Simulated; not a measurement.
# NiSn3: magnetic states, part 2 of 3

This session on NiSn3 sets out to relax the cell, then find which magnetic order is lowest.

DFT PBE, scalar-relativistic, plane waves, PAW for the base; runs at other levels say so in their headings and inputs. The steps go on from the part before. Steps at another level of theory say so in their titles or inputs.

## 4. Relaxing cell and atoms

Input file input.yaml:

```yaml
crystal:
  lattice:
    - [0.0, 3.5582216837, 3.5582216837]
    - [3.5582216837, 0.0, 3.5582216837]
    - [3.5582216837, 3.5582216837, 0.0]
  atoms:
    - { symbol: Sn, position: [0.25, 0.25, 0.25] }
    - { symbol: Sn, position: [0.75, 0.75, 0.75] }
    - { symbol: Sn, position: [0.5, 0.5, 0.5] }
    - { symbol: Ni, position: [0.0, 0.0, 0.0] }
basis:
  ecutwfc: 420
kpoints:
  mp_grid: { grid: [10, 10, 10] }
hamiltonian:
  xc: pbe
scf:
  occupations: { method: gaussian, width: 0.1 }
output:
  forces: true
  stress: true
  eigenvalues: true
  write_density: true
  write_potential: true
  elf: true
  volumetric_format: npy
relax:
  adjacent_minimum: "off"
  f_tol: 0.01
  max_steps: 80
  cell: { stress_tol: 0.05 }
```

Command:

```console
dft run input.yaml --threads 1 --pin off --max-ram 2560MiB --backend cpu --events-out ev --progress --plain --runs-dir out
```

Output:

```text
Warning: RAYON_NUM_THREADS=1 ignored (pool sized by the plan → 1); use --threads N
Engine: dft, x86_64-unknown-linux-gnu
Pseudopotentials: kind: paw
Pseudopotential: Sn, paw, valence charge 14, recommended cutoff 420 eV (normal), Sn.paw
Pseudopotential: Ni, paw, valence charge 18, recommended cutoff 420 eV (normal), Ni.paw
Functional definition: PBE
  parameter kappa = 0.804
  parameter beta = 0.06672455060314922
  exchange = pbe_x(kappa = kappa, mu = beta*pi^2/3)
  correlation = pbe_c(beta = beta)
Crystal: 4 atoms, lattice volume = 90.101 Å³
Basis set: ecut = 420 eV, 1807 PW (Γ), exchange–correlation on 72×72×72 points (8 copies of the dense FFT grid, shifted against one another)
Bands: 36, of which v1, the nominal top of the filled ones, is band 30 counted from 1 (29 counted from 0)
Symmetry: 48 space group operations
Space group: Fm-3m (ITA 225), of the structure as read, at distance tolerance 4.5e-5 Å
k-points: 47 of 1000
Non-local potential: Sn, projectors of the file, l = 0: 2, l = 1: 2, l = 2: 2, l = 3: 2
Non-local potential: Ni, projectors of the file, l = 0: 3, l = 1: 2, l = 2: 3, l = 3: 1
PAW form: soft (Blöchl's): semilocal exchange-correlation on the pseudo side does not see the compensation charge
PAW one-centre angular grid: Sn, 590 points (default); XC on 64 Gauss nodes
PAW one-centre angular grid: Ni, 590 points (default); XC on 64 Gauss nodes
Initial density: superposition of atomic densities (neutral atoms: chi_scale 0, normalization atom), corrected by the library's trained network
Initial wavefunctions: pseudopotential atomic-orbital guess
Functional: x = pbe(κ = 0.804, μ = 0.2195149727645171), c = pbe(β = 0.06672455060314922)
SCF iter   1: F=—  HF=-23911.175361 eV  |F-HF|=—  |Δ(HF+E_count)|=         —  Δρ=1.43e-3  dr2=8.66e-4  ethr=1.77e-3  ⟨swp⟩=6.6  Hψ=6973  notcnv=0
preconditioner: auto → Kerker (q_TF=auto, 2.550 Å⁻¹)  [metal: Δε(μ)=0.067 eV  Ē_g=16.572 eV  σ=0.100 eV  W_gap=0.34  n_scr=26 (ndim 8)  ℏωp=28.2 eV  f_vac=0.000  D(μ)=2.27/eV (n_scr^D=14)]
SCF iter   2: F=—  HF=-23911.175622 eV  |F-HF|=—  |Δ(HF+E_count)|=   2.62e-4  Δρ=9.25e-4  dr2=4.94e-4  ethr=1.44e-6  ⟨swp⟩=2.3  Hψ=3436  notcnv=0
SCF iter   3: F=—  HF=-23911.175718 eV  |F-HF|=—  |Δ(HF+E_count)|=   9.63e-5  Δρ=2.98e-4  dr2=6.27e-5  ethr=8.24e-7  ⟨swp⟩=1.1  Hψ=1642  notcnv=0
SCF iter   4: F=—  HF=-23911.175728 eV  |F-HF|=—  |Δ(HF+E_count)|=   9.06e-6  Δρ=7.41e-5  dr2=6.03e-6  ethr=1.04e-7  ⟨swp⟩=2.0  Hψ=2080  notcnv=0
SCF iter   5: F=—  HF=-23911.175727 eV  |F-HF|=—  |Δ(HF+E_count)|=   8.07e-7  Δρ=4.75e-5  dr2=1.69e-6  ethr=1.01e-8  ⟨swp⟩=2.0  Hψ=2770  notcnv=0
SCF iter   6: F=—  HF=-23911.175727 eV  |F-HF|=—  |Δ(HF+E_count)|=   1.85e-7  Δρ=1.10e-5  dr2=1.03e-7  ethr=2.82e-9  ⟨swp⟩=1.0  Hψ=1639  notcnv=0
SCF iter   7: F=-23911.175727 eV  HF=-23911.175727 eV  |F-HF|=2.46e-9  |Δ(HF+E_count)|=   1.15e-8  Δρ=1.96e-6  dr2=4.23e-9  ethr=1.67e-10  ⟨swp⟩=11.6  Hψ=11522  notcnv=0
SCF 1 converged in 7 iterations: F = -23911.175727 eV  dr2 = 4.23e-9
relax step   1: F+E_penalty+E_count = -23911.17572653 eV  Δ(F+E_penalty+E_count) = +0.000e0 eV  max|allowed force component| = 1.850e-17 eV/Å  Δτ_max = 0.0000 Å  P = +0.602 GPa  Ω = 90.101 Å³  (7 SCF iters, dr2 threshold 1.00e-7 eV, accepted)
Crystal: 4 atoms, lattice volume = 91.407 Å³
Initial density: handed on by an earlier stage of this run
Initial wavefunctions: those handed on with the density
iter 1 solved again at ethr=1.88e-5 eV; its pass at ethr=3.10e-3 eV (dr2=1.13e-2 eV) is discarded
SCF iter   1: F=—  HF=-23911.177258 eV  |F-HF|=—  |Δ(HF+E_count)|=         —  Δρ=3.21e-3  dr2=1.08e-2  ethr=1.88e-5  ⟨swp⟩=1.2  Hψ=8018  notcnv=0
preconditioner: auto → Kerker (q_TF=auto, 2.543 Å⁻¹)  [metal: Δε(μ)=0.092 eV  Ē_g=16.516 eV  σ=0.100 eV  W_gap=0.45  n_scr=26 (ndim 8)  ℏωp=28.0 eV  f_vac=0.000  D(μ)=2.23/eV (n_scr^D=14)]
SCF iter   2: F=—  HF=-23911.176778 eV  |F-HF|=—  |Δ(HF+E_count)|=   4.80e-4  Δρ=1.44e-3  dr2=2.81e-3  ethr=1.80e-5  ⟨swp⟩=1.0  Hψ=1692  notcnv=0
SCF iter   3: F=—  HF=-23911.176554 eV  |F-HF|=—  |Δ(HF+E_count)|=   2.24e-4  Δρ=2.69e-4  dr2=1.33e-4  ethr=4.68e-6  ⟨swp⟩=1.0  Hψ=1692  notcnv=0
SCF iter   4: F=—  HF=-23911.176544 eV  |F-HF|=—  |Δ(HF+E_count)|=   9.70e-6  Δρ=1.03e-4  dr2=7.77e-6  ethr=2.22e-7  ⟨swp⟩=1.5  Hψ=1742  notcnv=0
iter 5 did not close the SCF: its close was put off for the readings that it lacked (scf_convergence_deferred on its scf_iter line)
SCF iter   5: F=-23911.176544 eV  HF=-23911.176544 eV  |F-HF|=8.58e-8  |Δ(HF+E_count)|=   4.69e-7  Δρ=9.94e-6  dr2=1.51e-7  ethr=1.29e-8  ⟨swp⟩=2.0  Hψ=2054  notcnv=0
SCF iter   6: F=-23911.176544 eV  HF=-23911.176544 eV  |F-HF|=2.64e-8  |Δ(HF+E_count)|=   6.44e-9  Δρ=6.29e-6  dr2=3.14e-8  ethr=2.51e-10  ⟨swp⟩=6.9  Hψ=11797  notcnv=0
SCF 2 converged in 6 iterations: F = -23911.176544 eV  dr2 = 3.14e-8
relax step   2: F+E_penalty+E_count = -23911.17654384 eV  Δ(F+E_penalty+E_count) = -8.173e-4 eV  max|allowed force component| = 5.320e-17 eV/Å  Δτ_max = 0.0000 Å  P = -0.306 GPa  Ω = 91.407 Å³  energy of the carried Pulay correction = -3.339e-4 eV  (6 SCF iters, dr2 threshold 4.00e-7 eV, accepted)
Crystal: 4 atoms, lattice volume = 90.962 Å³
iter 1 solved again at ethr=1.90e-6 eV; its pass at ethr=3.10e-3 eV (dr2=1.14e-3 eV) is discarded
SCF iter   1: F=—  HF=-23911.177183 eV  |F-HF|=—  |Δ(HF+E_count)|=         —  Δρ=1.07e-3  dr2=1.19e-3  ethr=1.90e-6  ⟨swp⟩=3.0  Hψ=7760  notcnv=0
preconditioner: auto → Kerker (q_TF=auto, 2.546 Å⁻¹)  [metal: Δε(μ)=0.079 eV  Ē_g=16.527 eV  σ=0.100 eV  W_gap=0.40  n_scr=26 (ndim 8)  ℏωp=28.1 eV  f_vac=0.000  D(μ)=2.26/eV (n_scr^D=14)]
SCF iter   2: F=—  HF=-23911.177133 eV  |F-HF|=—  |Δ(HF+E_count)|=   5.00e-5  Δρ=4.64e-4  dr2=2.97e-4  ethr=1.90e-6  ⟨swp⟩=1.0  Hψ=1692  notcnv=0
SCF iter   3: F=—  HF=-23911.177109 eV  |F-HF|=—  |Δ(HF+E_count)|=   2.41e-5  Δρ=9.82e-5  dr2=1.65e-5  ethr=4.94e-7  ⟨swp⟩=1.0  Hψ=1692  notcnv=0
SCF iter   4: F=—  HF=-23911.177093 eV  |F-HF|=—  |Δ(HF+E_count)|=   1.59e-5  Δρ=3.83e-5  dr2=1.02e-6  ethr=2.76e-8  ⟨swp⟩=1.2  Hψ=1704  notcnv=0
iter 5 did not close the SCF: its close was put off for the readings that it lacked (scf_convergence_deferred on its scf_iter line)
SCF iter   5: F=-23911.177093 eV  HF=-23911.177093 eV  |F-HF|=1.90e-8  |Δ(HF+E_count)|=   1.10e-7  Δρ=4.93e-6  dr2=3.34e-8  ethr=1.70e-9  ⟨swp⟩=2.0  Hψ=1996  notcnv=0
SCF iter   6: F=-23911.177093 eV  HF=-23911.177093 eV  |F-HF|=5.48e-9  |Δ(HF+E_count)|=   1.99e-9  Δρ=2.86e-6  dr2=5.89e-9  ethr=5.57e-11  ⟨swp⟩=6.1  Hψ=10487  notcnv=0
SCF 3 converged in 6 iterations: F = -23911.177093 eV  dr2 = 5.89e-9
relax step   3: F+E_penalty+E_count = -23911.17709255 eV  Δ(F+E_penalty+E_count) = -5.487e-4 eV  max|allowed force component| = 3.123e-17 eV/Å  Δτ_max = 0.0000 Å  P = -0.006 GPa  Ω = 90.962 Å³  energy of the carried Pulay correction = -2.207e-4 eV  (6 SCF iters, dr2 threshold 2.35e-7 eV, accepted)
Initial wavefunctions: pseudopotential atomic-orbital guess (no wavefunctions were taken with the density)
iter 1 solved again at ethr=1.57e-7 eV; its pass at ethr=3.10e-3 eV (dr2=9.42e-5 eV) is discarded
SCF iter   1: F=—  HF=-23911.177282 eV  |F-HF|=—  |Δ(HF+E_count)|=         —  Δρ=7.77e-5  dr2=1.32e-7  ethr=1.57e-7  ⟨swp⟩=3.1  Hψ=11121  notcnv=0
preconditioner: auto → Kerker (q_TF=auto, 2.546 Å⁻¹)  [metal: Δε(μ)=0.084 eV  Ē_g=16.528 eV  σ=0.100 eV  W_gap=0.43  n_scr=26 (ndim 8)  ℏωp=28.1 eV  f_vac=0.000  D(μ)=2.25/eV (n_scr^D=14)]
SCF iter   2: F=—  HF=-23911.177302 eV  |F-HF|=—  |Δ(HF+E_count)|=   1.94e-5  Δρ=3.95e-5  dr2=4.17e-8  ethr=2.19e-10  ⟨swp⟩=2.5  Hψ=3172  notcnv=0
SCF iter   3: F=—  HF=-23911.177308 eV  |F-HF|=—  |Δ(HF+E_count)|=   6.62e-6  Δρ=3.67e-6  dr2=5.69e-10  ethr=6.94e-11  ⟨swp⟩=2.1  Hψ=2134  notcnv=0
SCF iter   4: F=—  HF=-23911.177308 eV  |F-HF|=—  |Δ(HF+E_count)|=   5.35e-8  Δρ=6.46e-7  dr2=2.33e-10  ethr=1.00e-12  ⟨swp⟩=2.0  Hψ=3062  notcnv=0
iter 5 did not close the SCF: its close was put off for the readings that it lacked (scf_convergence_deferred on its scf_iter line)
SCF iter   5: F=-23911.177308 eV  HF=-23911.177308 eV  |F-HF|=2.18e-11  |Δ(HF+E_count)|=  4.58e-10  Δρ=1.56e-7  dr2=1.07e-11  ethr=1.00e-12  ⟨swp⟩=1.0  Hψ=1692  notcnv=0
SCF iter   6: F=-23911.177308 eV  HF=-23911.177308 eV  |F-HF|=1.09e-11  |Δ(HF+E_count)|=  2.91e-11  Δρ=4.92e-8  dr2=1.17e-12  ethr=1.00e-12  ⟨swp⟩=4.8  Hψ=7818  notcnv=0
SCF 4 converged in 6 iterations: F = -23911.177308 eV  dr2 = 1.17e-12
relax step   4: F+E_penalty+E_count = -23911.17730818 eV  Δ(F+E_penalty+E_count) = -2.156e-4 eV  max|allowed force component| = 6.361e-17 eV/Å  Δτ_max = 0.0000 Å  P = -0.006 GPa  Ω = 90.962 Å³  stress off target by 6.43e-3 GPa  SCF on the basis re-selected at this cell (its energy is not comparable with the rows above)  (6 SCF iters)
basis re-selected at this cell: Δ(F+E_penalty+E_count) = -2.156e-4 eV, ΔP = -0.001 GPa vs the last step (what re-selecting the basis moved, of the pressure what is left beyond the Pulay correction that the steps carried, after the strain that the cell walked since its last selection, with what the two solves' SCF thresholds leave and, on support functions, any second-order correction that the steps lacked; it is no measure of the basis error at this ecutwfc). This SCF's stress stands 6.43e-3 GPa from its target on what of the cell is left free (relax.cell.stress_tol is 5.00e-2 GPa) and its largest allowed force component is 6.36e-17 eV/Å (relax.f_tol is 1.00e-2 eV/Å): within both
SCF converged after 6 iterations
Free energy (F): -23911.177308 eV
Harris-Foulkes:  -23911.177308 eV  (|F-HF|=1.09e-11)
Internal energy: -23911.166052 eV  (E = F + TS)
E sigma→0 (E₀):  -23911.171680 eV
Entropy (-TS):   -0.011256 eV (-2.814 meV/atom)
Fermi energy:    11.957844 eV
--- Per-component energies (eV) ---
  E_band       = -580.779337
  E_kinetic    = 842.506685
  E_local      = -6777.363686  (includes V_loc(G=0)·N_el)
  E_nonlocal   = 549.236076
  E_hartree    = 3402.413130
  E_xc         = -1231.535543
  E_vxc        = -395.739822  (∫ρ·V_xc dr)
  E_paw        = -14045.407589  (= ΣΔE_a)
  E_vpaw       = -1604.245311  (= ΣTr[D̂ρ^β])
  E_aug_tail   = 0.000514  (compensation charges beyond the density's cutoff)
  E_ewald      = -6651.015640
  E_smearing   = -0.011256  (= −TS)
  E_closure    = -0.000000  (closes the sum)
  Σ components = -23911.177308   (vs F -23911.177308, Δ=0.00e0)
--- Forces (eV/Å), atoms counted from 1 ---
  atom   1  Sn     0.00000000     0.00000000    -0.00000000
  atom   2  Sn    -0.00000000    -0.00000000     0.00000000
  atom   3  Sn     0.00000000    -0.00000000     0.00000000
  atom   4  Ni     0.00000000    -0.00000000     0.00000000
  max |Σ_I F_I| component: 3.24e-17 eV/Å
--- Stress (GPa, compression-positive) ---
       -0.006434      -0.000000      -0.000000
       -0.000000      -0.006434      -0.000000
       -0.000000      -0.000000      -0.006434
  P = ⅓ Tr σ = -0.0064 GPa (-0.064 kbar)
--- Band table (eV; the first three rows and the last of 47) ---
  k-point 0: bands = ["-90.4155", "-50.8433", "-50.8433", "-50.8433", "-9.7261", "-9.7261", "-9.7261", "-9.7038", "-9.7038", "-9.5436", "-9.5436", "-9.5436", "-9.4954", "-9.4954", "-9.4333", "-9.4333", "-9.4238", "-9.4238", "-9.4238", "0.6656", "7.5361", "9.1261", "9.5838", "9.5838", "9.5838", "10.8420", "10.8420", "11.0131", "11.0131", "11.0131", "12.3922", "12.3922", "12.3922", "13.6279", "13.6279", "13.6279"]
  k-point 1: bands = ["-90.4155", "-50.8433", "-50.8433", "-50.8433", "-9.7289", "-9.7289", "-9.7272", "-9.7000", "-9.7000", "-9.5411", "-9.5411", "-9.5364", "-9.4955", "-9.4955", "-9.4385", "-9.4385", "-9.4302", "-9.4215", "-9.4215", "0.7553", "7.1881", "8.6043", "9.5263", "9.5263", "9.7969", "10.6322", "10.6322", "11.2619", "11.2619", "11.4104", "12.3668", "12.3668", "12.4111", "13.6047", "13.6255", "13.6255"]
  k-point 2: bands = ["-90.4155", "-50.8433", "-50.8433", "-50.8433", "-9.7359", "-9.7359", "-9.7282", "-9.6893", "-9.6893", "-9.5344", "-9.5344", "-9.5191", "-9.4961", "-9.4961", "-9.4493", "-9.4493", "-9.4474", "-9.4191", "-9.4191", "1.0231", "6.2728", "7.9667", "9.3758", "9.3758", "10.4449", "10.5027", "10.5027", "11.1103", "11.4756", "11.4756", "12.1456", "12.1456", "12.6248", "13.9370", "13.9370", "14.6954"]
  k-point 46: bands = ["-90.4155", "-50.8433", "-50.8433", "-50.8432", "-9.7595", "-9.7448", "-9.7263", "-9.6612", "-9.6403", "-9.5421", "-9.5272", "-9.5242", "-9.5028", "-9.4936", "-9.4735", "-9.4620", "-9.4516", "-9.4298", "-9.3965", "3.8117", "3.9225", "4.4814", "6.8400", "9.6180", "10.5021", "10.7415", "10.7900", "11.0484", "11.4917", "11.5622", "12.3843", "13.3985", "15.9007", "16.5626", "16.9166", "17.0292"]
--- Relaxed structure (3 steps of the walk, 3 accepted, 1 SCFs on fresh bases) ---
  F+E_penalty+E_count = -23911.17730818 eV   max|allowed force component| = 6.361e-17 eV/Å   (the final SCF, on the basis selected at the relaxed cell)
  cell:  # Å, volume = 90.9618 Å³
    - [-3.532923968120966e-34, 3.56951895253865, 3.56951895253865]
    - [3.56951895253865, -5.604909236185149e-34, 3.56951895253865]
    - [3.56951895253865, 3.56951895253865, 1.0529108614850652e-34]
  atoms:
    - { symbol: Sn, position: [0.25, 0.25, 0.25] }
    - { symbol: Sn, position: [0.7499999999999999, 0.7499999999999999, 0.7499999999999999] }
    - { symbol: Sn, position: [0.5, 0.5, 0.5] }
    - { symbol: Ni, position: [1.573394875075552e-34, -2.2506770587026984e-34, -1.0349520152512645e-34] }
```


Relaxation path:

| step | E - E(step 1) (eV/cell) | largest force component (eV/Å) | pressure (GPa) | volume (Å³) |
| --- | --- | --- | --- | --- |
| 1 | 0.0000 | 0.0000 | 0.60 | 90.10 |
| 2 | -0.0008 | 0.0000 | -0.31 | 91.41 |
| 3 | -0.0014 | 0.0000 | -0.01 | 90.96 |
| 4 | -0.0016 | 0.0000 | -0.01 | 90.96 |

Step 1 is the start. Step 4 repeats the geometry before it on a plane-wave basis chosen anew for that cell, so its energy need not be comparable with the rows above.

Lengths and angles in the start's conventional setting:

|  | before | after | change |
| --- | --- | --- | --- |
| a (Å) | 7.116 | 7.139 | +0.3 % |
| b (Å) | 7.116 | 7.139 | +0.3 % |
| c (Å) | 7.116 | 7.139 | +0.3 % |
| volume (Å³/atom) | 22.53 | 22.74 | +1.0 % |
| shortest distance (Å) | 3.082 | 3.091 | +0.3 % |
| space group (0.01 Å) | Fm-3m | Fm-3m | same |

Forces and stress were held to the start's 48 operations: a distortion of lower symmetry was not tested.

The maps below are laid out on this run's own conventional cell (a, b, c = 7.139, 7.139, 7.139 Å).

Density in a lattice plane of the grid's cell (edges 7.14 and 7.14 Å, at 0.000 of the third edge), which holds Sn and Ni.

Values in e/Å³, 12 rows by 12 columns:
```
 4.13  0.75  0.14  0.10  0.20  1.02  3.41  1.02  0.20  0.10  0.14  0.74
 0.18  0.14  0.11  0.10  0.13  0.20  0.27  0.20  0.13  0.11  0.11  0.14
 0.10  0.10  0.10  0.11  0.10  0.10  0.10  0.10  0.11  0.12  0.11  0.10
 0.27  0.20  0.13  0.10  0.11  0.14  0.18  0.14  0.11  0.11  0.13  0.20
 3.41  1.02  0.20  0.10  0.14  0.75  4.13  0.74  0.14  0.10  0.20  1.02
16.56  3.41  0.27  0.10  0.18  4.13 61.03  4.13  0.18  0.10  0.27  3.41
 3.41  1.02  0.20  0.10  0.14  0.74  4.13  0.75  0.14  0.10  0.20  1.02
 0.27  0.20  0.13  0.11  0.11  0.14  0.18  0.14  0.11  0.10  0.13  0.20
 0.10  0.10  0.11  0.12  0.11  0.10  0.10  0.10  0.10  0.11  0.10  0.10
 0.18  0.14  0.11  0.11  0.13  0.20  0.27  0.20  0.13  0.10  0.11  0.14
 4.13  0.74  0.14  0.10  0.20  1.02  3.41  1.02  0.20  0.10  0.14  0.75
61.03  4.13  0.18  0.10  0.27  3.41 16.56  3.41  0.27  0.10  0.18  4.13
```
Columns run along the first of these edges and rows up along the second, over one cell in 12 and 12 even steps from the bottom left corner. Atoms in the plane (fractional): Sn at (0.00, 0.50), Sn at (0.50, 1.00), Ni at (0.00, 0.00), Ni at (0.50, 0.50).

ELF in the same plane.

Values, 12 rows by 12 columns:
```
0.32 0.19 0.18 0.21 0.33 0.32 0.15 0.32 0.34 0.21 0.18 0.19
0.15 0.18 0.22 0.20 0.25 0.33 0.32 0.34 0.25 0.20 0.22 0.18
0.20 0.21 0.20 0.19 0.20 0.21 0.20 0.21 0.20 0.19 0.20 0.21
0.32 0.33 0.25 0.20 0.22 0.18 0.15 0.18 0.22 0.20 0.25 0.34
0.15 0.32 0.33 0.21 0.18 0.19 0.32 0.19 0.18 0.21 0.34 0.32
0.00 0.15 0.32 0.20 0.15 0.32 0.73 0.32 0.15 0.20 0.32 0.15
0.15 0.32 0.34 0.21 0.18 0.19 0.32 0.19 0.18 0.21 0.33 0.32
0.32 0.34 0.25 0.20 0.22 0.18 0.15 0.18 0.22 0.20 0.25 0.33
0.20 0.21 0.20 0.19 0.20 0.21 0.20 0.21 0.20 0.19 0.20 0.21
0.15 0.18 0.22 0.20 0.25 0.34 0.32 0.33 0.25 0.20 0.22 0.18
0.32 0.19 0.18 0.21 0.34 0.32 0.15 0.32 0.33 0.21 0.18 0.19
0.73 0.32 0.15 0.20 0.32 0.15 0.00 0.15 0.32 0.20 0.15 0.32
```
Columns run along the first of these edges and rows up along the second, over one cell in 12 and 12 even steps from the bottom left corner. Atoms in the plane (fractional): Sn at (0.00, 0.50), Sn at (0.50, 1.00), Ni at (0.00, 0.00), Ni at (0.50, 0.50).

Both are smooth fields of the valence electrons: close to the nuclei they are not physical.

(Continued in part 3 of 3.)

Cost: 7 of the runs behind this (inputs of 4 to 8 atoms) took 33 s to 4 min of wall time each (median 1.7 min), on one thread of Intel Xeon at 2.5 GHz (Skylake/Cascade Lake). For example: PBE cell relaxation (2 runs, 4 atoms), 36 s to 1.7 min each; PBE single point (3 runs, 4 to 8 atoms), 33 s to 3.3 min each. Each time covers all that its run computed. The hosts were shared with other jobs. The program was a development build.
